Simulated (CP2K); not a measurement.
**CH3BFN (SMILES FB1CN1): GFN1-xTB**

What is the energy difference between two shapes of CH3BFN at GFN1-xTB? 

The calculation is run with CP2K 2026.2.

## Step 1: The structure to begin with

CH3BFN has 7 atoms, charge 0, and is taken as a singlet. As SMILES, `FB1CN1`. Geometry: relaxed at GFN2-xTB.

Bond lengths: F1–B2 1.315 Å, B2–C3 1.544 Å, B2–N4 1.347 Å, C3–N4 1.483 Å, C3–H5 1.086 Å, C3–H6 1.086 Å, N4–H7 0.999 Å. Some angles: F1–B2–C3 156.4°, F1–B2–N4 142.3°, C3–B2–N4 61.3°, B2–C3–N4 52.8°, B2–N4–C3 65.9°, B2–C3–H5 123.0°, B2–C3–H6 123.0°, N4–C3–H5 115.5°, N4–C3–H6 115.5°, B2–N4–H7 162.3°.

## Step 2: Energy and forces at GFN1-xTB

Input file molecule.xyz:

```xyz
7

F     -1.060140    -1.918940     0.542260
B     -0.444800    -0.802660     0.217590
C      0.395680     0.469850     0.455770
N     -0.188460     0.008270    -0.827370
H      1.480750     0.461370     0.504970
H     -0.022300     1.389300     0.855990
H     -0.160720     0.392820    -1.749210
```

Input file job.inp:

```
&GLOBAL
 PROJECT job
 RUN_TYPE ENERGY_FORCE
 PRINT_LEVEL MEDIUM
&END GLOBAL

&FORCE_EVAL
 METHOD Quickstep
 &DFT
  CHARGE 0
  MULTIPLICITY 1
  &QS
   METHOD XTB
   EPS_DEFAULT 1.0E-10
   &XTB
    GFN_TYPE TBLITE
    &TBLITE
     METHOD GFN1
    &END TBLITE
    CHECK_ATOMIC_CHARGES F
   &END XTB
  &END QS
  &POISSON
   PERIODIC NONE
   POISSON_SOLVER ANALYTIC
  &END POISSON
  &SCF
   SCF_GUESS ATOMIC
   EPS_SCF 1.0E-06
   MAX_SCF 150
   ADDED_MOS 2
   &DIAGONALIZATION
    ALGORITHM STANDARD
   &END DIAGONALIZATION
   &MIXING
    METHOD DIRECT_P_MIXING
    ALPHA 0.4
   &END MIXING
   &SMEAR ON
    METHOD FERMI_DIRAC
    ELECTRONIC_TEMPERATURE [K] 300
   &END SMEAR
  &END SCF
  &PRINT
   &MOMENTS
    PERIODIC F
    REFERENCE COM
    MAX_MOMENT 1
   &END MOMENTS
   &MO ON
    ENERGIES T
    OCCUPATION_NUMBERS T
    NDIGITS 6
    &EACH
     QS_SCF 0
    &END EACH
    ADD_LAST NUMERIC
   &END MO
   &HIRSHFELD OFF
   &END HIRSHFELD
  &END PRINT
 &END DFT
 &SUBSYS
  &CELL
   ABC [angstrom] 10.5 11.3 10.6
   PERIODIC NONE
  &END CELL
  &TOPOLOGY
   COORD_FILE_NAME molecule.xyz
   COORD_FILE_FORMAT XYZ
   &CENTER_COORDINATES
   &END CENTER_COORDINATES
  &END TOPOLOGY
 &END SUBSYS
 &PRINT
  &FORCES ON
  &END FORCES
 &END PRINT
&END FORCE_EVAL
```

Command:

```
$ OMP_NUM_THREADS=1 cp2k.psmp -i job.inp -o job.out
```

What it wrote, cut to the lines that bear on the results:

```text
CP2K| version string:                                       CP2K version 2026.2
[...]
 GLOBAL| Method name                                                        CP2K
[...]
 GLOBAL| Run type                                                   ENERGY_FORCE
[...]
                             - Atoms:                                          7
[...]
                             - Spherical basis functions:                     22
[...]
 Number of electrons:                                                         22
[...]
  *** SCF run converged in    12 steps ***
[...]
  Fermi energy:                                                -0.22161916981670
[...]
 TB_DIPOLE| Moment [Debye]          0.65945392       1.24124435      -0.49703229
 TB_DIPOLE| Derivative [a.u.]       0.00000000       0.00000000       0.00000000
[...]
 ENERGY| Total FORCE_EVAL ( QS ) energy [hartree]            -13.481416078000814
 FORCES| Atomic forces [hartree/bohr]
 FORCES|   Atom     x               y               z               |f|
 FORCES|      1 -3.54762151E-03 -6.66176649E-03  2.33878721E-03   7.90156166E-03
 FORCES|      2  7.25450749E-03  9.96206439E-03  4.88333505E-03   1.32558503E-02
 FORCES|      3 -2.42770953E-03 -6.09712418E-03  5.92292936E-03   8.84023693E-03
 FORCES|      4 -2.73988579E-03  7.74092505E-04 -1.36477363E-02   1.39415530E-02
 FORCES|      5  2.32397126E-03 -7.80245057E-04 -9.19299374E-04   2.61815510E-03
 FORCES|      6 -1.85452363E-03  1.73037710E-03 -5.01239041E-05   2.53692239E-03
 FORCES|      7  9.91261710E-04  1.07260172E-03  1.47210800E-03   2.07368662E-03
 FORCES| Sum    -6.67868538E-17 -2.44379170E-16  2.12286785E-16
 FORCES| Total atomic force                                       3.30525856E-16
[...]
```

Run time: 0.45 s. Hardware: 1 thread of Arm Neoverse N1, shared host; peak memory 0.14 GiB.

## Step 3: The distorted shape, same level

Input file molecule.xyz:

```xyz
7

F     -1.082952    -1.881286     0.478471
B     -0.294994    -0.706589     0.199797
C      0.315171     0.359275     0.405308
N     -0.193193    -0.066911    -0.871024
H      1.549349     0.556218     0.612124
H     -0.020903     1.225333     0.617253
H     -0.109323     0.267232    -1.761612
```

Input file mol.inp:

```
&GLOBAL
  PROJECT_NAME mol
  RUN_TYPE ENERGY_FORCE
  PRINT_LEVEL MEDIUM
&END GLOBAL

&FORCE_EVAL
  METHOD QUICKSTEP
  &DFT
    &QS
      METHOD XTB
      EPS_DEFAULT 1.0E-10
      &XTB
        GFN_TYPE TBLITE
        &TBLITE
          METHOD GFN1
        &END TBLITE
        CHECK_ATOMIC_CHARGES F
      &END XTB
    &END QS
    &POISSON
      PERIODIC NONE
      POISSON_SOLVER ANALYTIC
    &END POISSON
    &SCF
      SCF_GUESS ATOMIC
      EPS_SCF 1.0E-06
      MAX_SCF 150
      ADDED_MOS 2
      &DIAGONALIZATION
        ALGORITHM STANDARD
      &END DIAGONALIZATION
      &MIXING
        METHOD DIRECT_P_MIXING
        ALPHA 0.4
      &END MIXING
      &SMEAR ON
        METHOD FERMI_DIRAC
        ELECTRONIC_TEMPERATURE [K] 300
      &END SMEAR
    &END SCF
    &PRINT
      &MOMENTS
        PERIODIC F
        REFERENCE COM
        MAX_MOMENT 1
      &END MOMENTS
      &MO ON
        ENERGIES T
        OCCUPATION_NUMBERS T
        NDIGITS 6
        &EACH
          QS_SCF 0
        &END EACH
        ADD_LAST NUMERIC
      &END MO
      &HIRSHFELD OFF
      &END HIRSHFELD
    &END PRINT
  &END DFT
  &SUBSYS
    &CELL
      ABC 10.6 11.1 10.4
      PERIODIC NONE
    &END CELL
    &TOPOLOGY
      COORD_FILE_NAME molecule.xyz
      COORD_FILE_FORMAT XYZ
      &CENTER_COORDINATES
      &END CENTER_COORDINATES
    &END TOPOLOGY
  &END SUBSYS
  &PRINT
    &FORCES ON
    &END FORCES
  &END PRINT
&END FORCE_EVAL
```

Command:

```
$ OMP_NUM_THREADS=1 cp2k.psmp -i mol.inp -o mol.out
```

What it wrote, cut to the lines that bear on the results:

```text
CP2K| version string:                                       CP2K version 2026.2
[...]
 GLOBAL| Method name                                                        CP2K
[...]
 GLOBAL| Run type                                                   ENERGY_FORCE
[...]
                             - Atoms:                                          7
[...]
                             - Spherical basis functions:                     22
[...]
 Number of electrons:                                                         22
[...]
  *** SCF run converged in    12 steps ***
[...]
  Fermi energy:                                                -0.22403585046057
[...]
 TB_DIPOLE| Moment [Debye]          1.37547534       2.24649881      -0.57824270
 TB_DIPOLE| Derivative [a.u.]       0.00000000       0.00000000       0.00000000
[...]
 ENERGY| Total FORCE_EVAL ( QS ) energy [hartree]            -13.357519242070497
 FORCES| Atomic forces [hartree/bohr]
 FORCES|   Atom     x               y               z               |f|
 FORCES|      1  3.01724635E-02  3.52587901E-02 -6.86361995E-04   4.64115387E-02
 FORCES|      2 -2.13005917E-01 -3.93499001E-01  5.66187125E-02   4.51019582E-01
 FORCES|      3  2.73410777E-01  2.06109506E-01  6.11481010E-02   3.47812696E-01
 FORCES|      4  6.77497737E-03  3.30676164E-02 -1.06907661E-01   1.12109837E-01
 FORCES|      5 -4.92692415E-02 -2.16157126E-02 -1.72932255E-02   5.65132979E-02
 FORCES|      6 -5.50542630E-02  1.23521414E-01  4.49660000E-02   1.42514746E-01
 FORCES|      7  6.97120378E-03  1.71573872E-02 -3.78455653E-02   4.21338395E-02
 FORCES| Sum     5.89805982E-17 -1.17961196E-16 -2.15105711E-16
 FORCES| Total atomic force                                       2.52317304E-16
[...]
```

Run time: 0.47 s. Hardware: 1 thread of Arm Neoverse N1, shared host; peak memory 0.14 GiB.

## Step 4: Results

At GFN1-xTB:

| quantity | value |
| --- | --- |
| first shape: total energy | -13.48142 Eh |
| first shape: dipole moment (from atomic charges alone) | 1.49 D |
| first shape: HOMO energy | -11.41 eV |
| first shape: LUMO energy | -5.13 eV |
| first shape: HOMO–LUMO gap | 6.27 eV |
| first shape: largest force on an atom | 0.717 eV/Å |
| distorted shape: total energy | -13.35752 Eh |
| distorted shape: dipole moment (from atomic charges alone) | 2.70 D |
| distorted shape: HOMO energy | -11.57 eV |
| distorted shape: LUMO energy | -5.20 eV |
| distorted shape: HOMO–LUMO gap | 6.37 eV |
| distorted shape: largest force on an atom | 23.192 eV/Å |
| energy change with the atoms displaced | 3.371 eV |

With the atoms displaced the energy rises by 3.37 eV (78 kcal/mol). The first shape isn't relaxed at this level, so the change isn't measured from a minimum. The largest force (first shape) is 0.72 eV/Å: the shape isn't a stationary point for this species at this level. The dipole (first shape) comes from point charges on the atoms alone, without atomic dipoles, so it is partial. The dipole (distorted shape) comes from point charges on the atoms alone, without atomic dipoles, so it is partial.
